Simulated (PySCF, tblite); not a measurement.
# C4H7BCl2Ge: geometry, infrared bands and NMR shifts

What infrared bands and NMR shifts should C4H7BCl2Ge (`ClB(Cl)C1=C[CH2][GeH2][CH2]1`) show?

The runs use tblite 0.8.0 and PySCF 2.14.0, with density-fitted response routines of our own; the level of theory stands in each step. All values are computed, except where a source is named. Atoms count from 0, in the outputs and in this text.

### 1 The starting structure

15 atoms, charge 0, multiplicity 1; geometry from: force field or distance geometry start.

Bonds of the start (Å): Cl0–B1 1.86, B1–Cl2 1.84, B1–C3 1.58, C3–C4 1.36, C4–C5 1.50, C5–Ge6 1.93, Ge6–C7 1.93, C7–C3 1.49, C4–H8 1.09, C5–H9 1.11, C5–H10 1.11, Ge6–H11 1.55, Ge6–H12 1.56, C7–H13 1.10, C7–H14 1.11.

### 2 Relaxing the molecule with GFN2-xTB

What the job is given:

```
{"job": {"kind": "relax", "xc": "GFN2-xTB", "basis": "xTB"}, "charge": 0, "multiplicity": 1}
Cl     3.362100    -0.990100     1.409100
B      2.364400     0.272700     0.466800
Cl     3.239400     1.787000    -0.112500
C      0.830000     0.066600     0.176200
C      0.171200    -1.041000     0.609600
C     -1.290900    -1.177000     0.290200
Ge    -1.737500     0.422100    -0.687300
C      0.066300     1.104500    -0.572900
H      0.675300    -1.831500     1.158400
H     -1.467200    -2.075300    -0.330300
H     -1.877500    -1.233800     1.230100
H     -2.145000     0.095500    -2.143500
H     -2.737500     1.309700     0.115200
H      0.069100     2.065900    -0.034100
H      0.473400     1.232700    -1.596800
```

Run with:

```sh
> OMP_NUM_THREADS=1 python probes_run.py task.json out
```

One launch serves the whole session: the jobs run in the order shown.

The program printed:

```text
step      E/eV     max force
  0    -664.02444    1.956
  1    -664.22555    1.591
  2    -664.39742    0.757
  3    -664.43879    0.631
  4    -664.47326    0.513
  5    -664.49168    0.443
  6    -664.50956    0.381
  7    -664.52160    0.280
  8    -664.52974    0.268
  9    -664.53480    0.165
 10    -664.53762    0.122
 11    -664.53916    0.076
 12    -664.54002    0.063
 13    -664.54052    0.054
 14    -664.54084    0.042
 15    -664.54107    0.037
 16    -664.54127    0.037
 17    -664.54141    0.026
 18    -664.54148    0.019
 19    -664.54153    0.017
 20    -664.54156    0.021
 21    -664.54158    0.014
 22    -664.54159    0.009
```

Along the way:

```tsv
step	energy from step 0 (eV)	largest force (eV/Å)
0	0.0000	1.9562
1	-0.2011	1.5912
2	-0.3730	0.7574
3	-0.4144	0.6313
4	-0.4488	0.5129
5	-0.4672	0.4431
6	-0.4851	0.3813
7	-0.4972	0.2802
8	-0.5053	0.2680
9	-0.5104	0.1650
10	-0.5132	0.1218
11	-0.5147	0.0761
12	-0.5156	0.0628
13	-0.5161	0.0543
14	-0.5164	0.0416
15	-0.5166	0.0369
16	-0.5168	0.0369
17	-0.5170	0.0265
18	-0.5170	0.0192
19	-0.5171	0.0168
20	-0.5171	0.0210
21	-0.5171	0.0139
22	-0.5172	0.0092
```

Close pairs (by a distance rule), those that changed most:

```tsv
bond	before (Å)	after (Å)	change (Å)
Cl0–B1	1.865	1.726	-0.139
B1–Cl2	1.842	1.726	-0.117
Ge6–H12	1.559	1.503	-0.056
C5–Ge6	1.927	1.982	+0.056
Ge6–C7	1.932	1.977	+0.045
Ge6–H11	1.547	1.503	-0.044
B1–C3	1.575	1.546	-0.030
C3–C7	1.491	1.514	+0.023
```

The end geometry stands in the next job.

### 3 Vibrational analysis with GFN2-xTB

What the job is given:

```
{"job": {"kind": "ir", "xc": "GFN2-xTB", "basis": "xTB"}, "charge": 0, "multiplicity": 1}
Cl     3.277317    -0.908782     1.342018
B      2.355835     0.263794     0.472574
Cl     3.172217     1.682153    -0.075148
C      0.850277     0.061511     0.188060
C      0.174709    -1.024874     0.594855
C     -1.277877    -1.200820     0.309609
Ge    -1.755757     0.439363    -0.696168
C      0.094890     1.124887    -0.579780
H      0.677509    -1.807990     1.146795
H     -1.433230    -2.122739    -0.253224
H     -1.825332    -1.317198     1.246409
H     -2.248786     0.176808    -2.091438
H     -2.791506     1.290522    -0.016691
H      0.166394     2.077639    -0.054884
H      0.558923     1.273718    -1.554899
```

The program printed:

```text
mode    cm-1     km/mol
  1       9.7      2.75
  2      43.1      0.07
  3     107.0      1.11
  4     134.2      0.19
  5     182.2      5.34
  6     289.8      0.72
  7     328.0      3.39
  8     331.3      2.62
  9     392.6     16.26
 10     421.4     15.47
 11     485.6     22.52
 12     521.8     13.94
 13     572.9     18.45
 14     605.0     85.39
 15     648.8      1.08
 16     709.7     93.98
 17     749.4    123.38
 18     765.5     90.82
 19     776.6      4.67
 20     828.1     16.91
 21     840.4    276.95
 22     892.1     22.53
 23    1036.1     17.98
 24    1067.3      5.53
 25    1097.6     15.51
 26    1128.7    141.53
 27    1186.3     17.82
 28    1221.3     39.22
 29    1278.4      7.09
 30    1420.3     28.95
 31    1438.9      5.05
 32    1622.0    221.42
 33    1957.3    284.34
 34    2022.1    468.76
 35    2945.1     19.61
 36    2961.2     20.15
 37    2969.0     11.85
 38    2983.2     20.88
 39    3055.5     41.08
```

The strongest bands and the atoms that carry them (share of the mass-weighted mode):

```tsv
cm⁻¹	km/mol	atoms
710	94.0	C5 21 %, H9 17 %, H10 17 %, H8 11 %
749	123.4	B1 22 %, C5 16 %, C7 14 %, C4 14 %
766	90.8	B1 83 %
840	276.9	H11 48 %, H12 48 %
1129	141.5	C3 26 %, B1 24 %, H13 18 %, H14 18 %
1622	221.4	C4 48 %, C3 47 %
1957	284.3	H12 50 %, H11 49 %
2022	468.8	H11 50 %, H12 49 %
```

### 4 Nuclear shieldings: PBE0/pcSseg-1

Same as in step 3 but for these lines:

```diff
@@ -1,2 +1,2 @@
-{"job": {"kind": "ir", "xc": "GFN2-xTB", "basis": "xTB"}, "charge": 0, "multiplicity": 1}
+{"job": {"kind": "nmr", "xc": "PBE0", "basis": "pcSseg-1"}, "charge": 0, "multiplicity": 1}
 Cl     3.277317    -0.908782     1.342018
```

Level: GIAO PBE0/pcSseg-1 NMR shielding, non-relativistic, gas phase.

The program printed:

```text
coarse grid: 63256 points
cycle   1  E = -3177.8188160299  dE =  4.043e-01  |g| = 9.174e-01  |ddm| = 3.759e+00
cycle   2  E = -3177.7856666028  dE =  3.315e-02  |g| = 9.563e-01  |ddm| = 1.028e+00
cycle   3  E = -3177.8973339650  dE = -1.117e-01  |g| = 1.010e-01  |ddm| = 6.444e-01
cycle   4  E = -3177.8992391266  dE = -1.905e-03  |g| = 4.369e-02  |ddm| = 1.252e-01
cycle   5  E = -3177.8996802445  dE = -4.411e-04  |g| = 1.036e-02  |ddm| = 4.470e-02
cycle   6  E = -3177.8997025457  dE = -2.230e-05  |g| = 4.267e-03  |ddm| = 1.187e-02
cycle   7  E = -3177.8997069344  dE = -4.389e-06  |g| = 1.061e-03  |ddm| = 4.887e-03
final grid: 130176 points
cycle   8  E = -3177.8997393844  dE =  3.714e-07  |g| = 1.612e-03  |ddm| = 3.185e-03
cycle   9  E = -3177.8997378019  dE =  1.582e-06  |g| = 2.910e-03  |ddm| = 4.399e-03
cycle  10  E = -3177.8997400641  dE = -2.262e-06  |g| = 2.638e-04  |ddm| = 2.810e-03
cycle  11  E = -3177.8997400791  dE = -1.505e-08  |g| = 4.030e-05  |ddm| = 2.507e-04
cycle  12  E = -3177.8997400795  dE = -3.902e-10  |g| = 5.361e-06  |ddm| = 4.542e-05
converged SCF energy = -3177.8997400795

GIAO shielding tensors (ppm)
atom      isotropic    diamagn.    paramagn.     s11        s22        s33       span
  0 Cl     731.560    1146.868    -415.308    463.374    797.651    933.657    470.283
  1 B       48.186     190.834    -142.648     23.140     39.103     82.315     59.175
  2 Cl     695.586    1146.736    -451.151    443.038    724.864    918.854    475.816
  3 C       35.878     258.514    -222.636    -62.527     32.078    138.082    200.608
  4 C       17.733     254.997    -237.264    -90.487      9.509    134.176    224.663
  5 C      163.631     252.386     -88.755    147.916    152.535    190.443     42.527
  6 Ge    1452.574    2753.812   -1301.237   1319.310   1453.382   1585.031    265.721
  7 C      165.206     250.364     -85.158    145.841    160.056    189.720     43.880
  8 H       24.001      32.305      -8.304     20.347     22.310     29.346      8.999
  9 H       29.478      29.618      -0.140     24.062     27.239     37.133     13.071
 10 H       29.478      29.620      -0.142     24.062     27.240     37.132     13.070
 11 H       27.368      28.630      -1.262     20.849     21.691     39.564     18.715
 12 H       27.367      28.630      -1.263     20.849     21.690     39.563     18.714
 13 H       29.487      30.482      -0.994     22.941     29.786     35.736     12.795
 14 H       29.486      30.481      -0.995     22.939     29.788     35.733     12.794
```

Wall time 90 s (1 thread of Arm Neoverse N1, shared host); peak memory 0.92 GiB.

The references, computed at this level on geometries of the same kind, shield at (ppm): ¹H TMS 31.72, ¹³C TMS 186.9, ¹¹B BF3·OEt2 100.1, ⁷³Ge GeMe4 1331, ³⁵Cl HCl 950. Their shielding less the atom's gives the shift. The references are single molecules in the gas phase. Atoms listed in one row are averaged.

```tsv
atoms	environment	σ (ppm)	δ (ppm)
C4	alkene CH	17.7	169.2
C3	fully substituted alkene carbon	35.9	151.0
C5	allylic sp3 CH2 bonded to Ge	163.6	23.3
C7	allylic sp3 CH2 bonded to Ge	165.2	21.7
H8	hydrogen on an alkene CH	24.00	7.72
H11, H12	hydrogen on a germanium bonded to 2 C, in a 5-membered ring	27.37	4.35
H9, H10	hydrogen on an allylic sp3 CH2 bonded to Ge	29.48	2.24
H13, H14	hydrogen on an allylic sp3 CH2 bonded to Ge	29.49	2.23
Cl0, Cl2	chlorine bonded to B	714	236
B1	boron bonded to C, 2 Cl	48.2	51.9
Ge6	germanium bonded to 2 C, 2 H, in a 5-membered ring	1453	-122
```

Charges from the same density, by scheme (e):

```tsv
atoms	Mulliken	IAO	Hirshfeld	ESP fit
Cl0, Cl2	-0.20	-0.05	-0.06	-0.11
B1	0.55	0.11	0.15	0.08
C3	-0.40	-0.15	-0.10	0.13
C4	-0.07	-0.07	-0.02	-0.14
C5	-0.43	-0.52	-0.15	-0.29
Ge6	0.47	0.62	0.35	0.27
C7	-0.43	-0.50	-0.16	-0.21
```

Mayer bond orders: Cl0–B1 1.13, B1–Cl2 1.13, B1–C3 1.01, C3–C4 1.80, C4–C5 1.02, C5–Ge6 0.93, Ge6–C7 0.94, C7–C3 1.00.

Ring of atoms C3, C4, C5, Ge6, C7: NICS(0) -1.9, NICS(1) -3.1, NICS(1)zz -0.9 ppm (means of both faces).

The fields below are evaluated on a grid from the run's orbitals.

Frontier orbitals at PBE0/pcSseg-1, with the share of their density that lies nearest to each atom:

```tsv
orbital	energy (eV)	lies on
HOMO	-7.67	C3, C4 about 31 % each
LUMO	-1.85	B1 39 %; C4 23 %; C3 9 %
```

ELF in a plane through or near 9 of the atoms.

Ten even steps from '0' (0.00) to '9' (1.00):
```
0000000000000000000000000000
0000000000000000000000000000
0000000000000000000000000000
0000012210037400000000000000
0001357760099910110000000000
0014788981199931343100000000
0047837382079766355200000000
0148937272024658525200000000
0047886873348467357410000000
0000124362922612764420000000
0000014352932722133121000000
0025787873358677246232000000
0047946173025538243131000000
0037837185025357522321000000
0014788985013532211100000000
0001357772001100000000000000
0000012220000000000000000000
0000000000000000000000000000
0000000000000000000000000000
0000000000000000000000000000
```
The map spans 11.9 Å across and 9.5 Å up, centred on the molecule. Atoms in the plane (x, y in Å): Cl0 (-3.4, 1.5), B1 (-2.4, 0.0), Cl2 (-3.3, -1.5), C3 (-0.9, 0.0), C4 (-0.2, 1.2), C5 (1.3, 1.2), Ge6 (1.8, -0.7), C7 (-0.1, -1.3), H8 (-0.7, 2.1).

On the surface of density 0.002 e/bohr³ the electrostatic potential runs from -0.58 V near Cl0 to 0.98 V near H12.

### 5 Outcome

| quantity | value |
| --- | --- |
| strongest single infrared mode (GFN2-xTB) | 2022 cm⁻¹, 469 km/mol |
| zero-point energy (GFN2-xTB) | 60.1 kcal/mol |
| ¹³C shifts against TMS (PBE0/pcSseg-1) | 169.2, 151.0, 23.3, 21.7 ppm |
| ¹H shifts against TMS (PBE0/pcSseg-1, means over atoms taken as alike) | 7.72, 4.35, 2.24, 2.23 ppm |
| ³⁵Cl shifts against HCl (PBE0/pcSseg-1, means over atoms taken as alike) | 236 ppm |
| ¹¹B shifts against BF3·OEt2 (PBE0/pcSseg-1) | 51.9 ppm |
| ⁷³Ge shifts against GeMe4 (PBE0/pcSseg-1) | -122 ppm |
| surface potential, least and greatest | -0.58 V and 0.98 V |

In words: The optimisation took 22 steps and gained 0.517 eV; among the close pairs (by a distance rule), Cl0–B1 changed most, from 1.865 to 1.726 Å. No mode is imaginary among the 39: a minimum at this level. The strongest single mode, at 2022 cm⁻¹, moves mainly H11 and H12. GFN2-xTB is a fitted tight-binding method: band positions and strengths are rough. Its intensities can rank the bands wrongly. The most deshielded hydrogen is H8 (hydrogen on an alkene CH), at 7.72 ppm: attached to an sp2 carbon and in the plane of the double bond. At PBE0/pcSseg-1: The largest span, 473 ppm, is at Cl0, Cl2, where the paramagnetic term is -433 ppm. At PBE0/pcSseg-1, counted by nearest atom on the grid, the HOMO lies on C3, C4 about 31 % each, the LUMO on B1 39 %; C4 23 %. Spin-orbit coupling is left out, which matters for shieldings and couplings at and beside the heavy atoms.
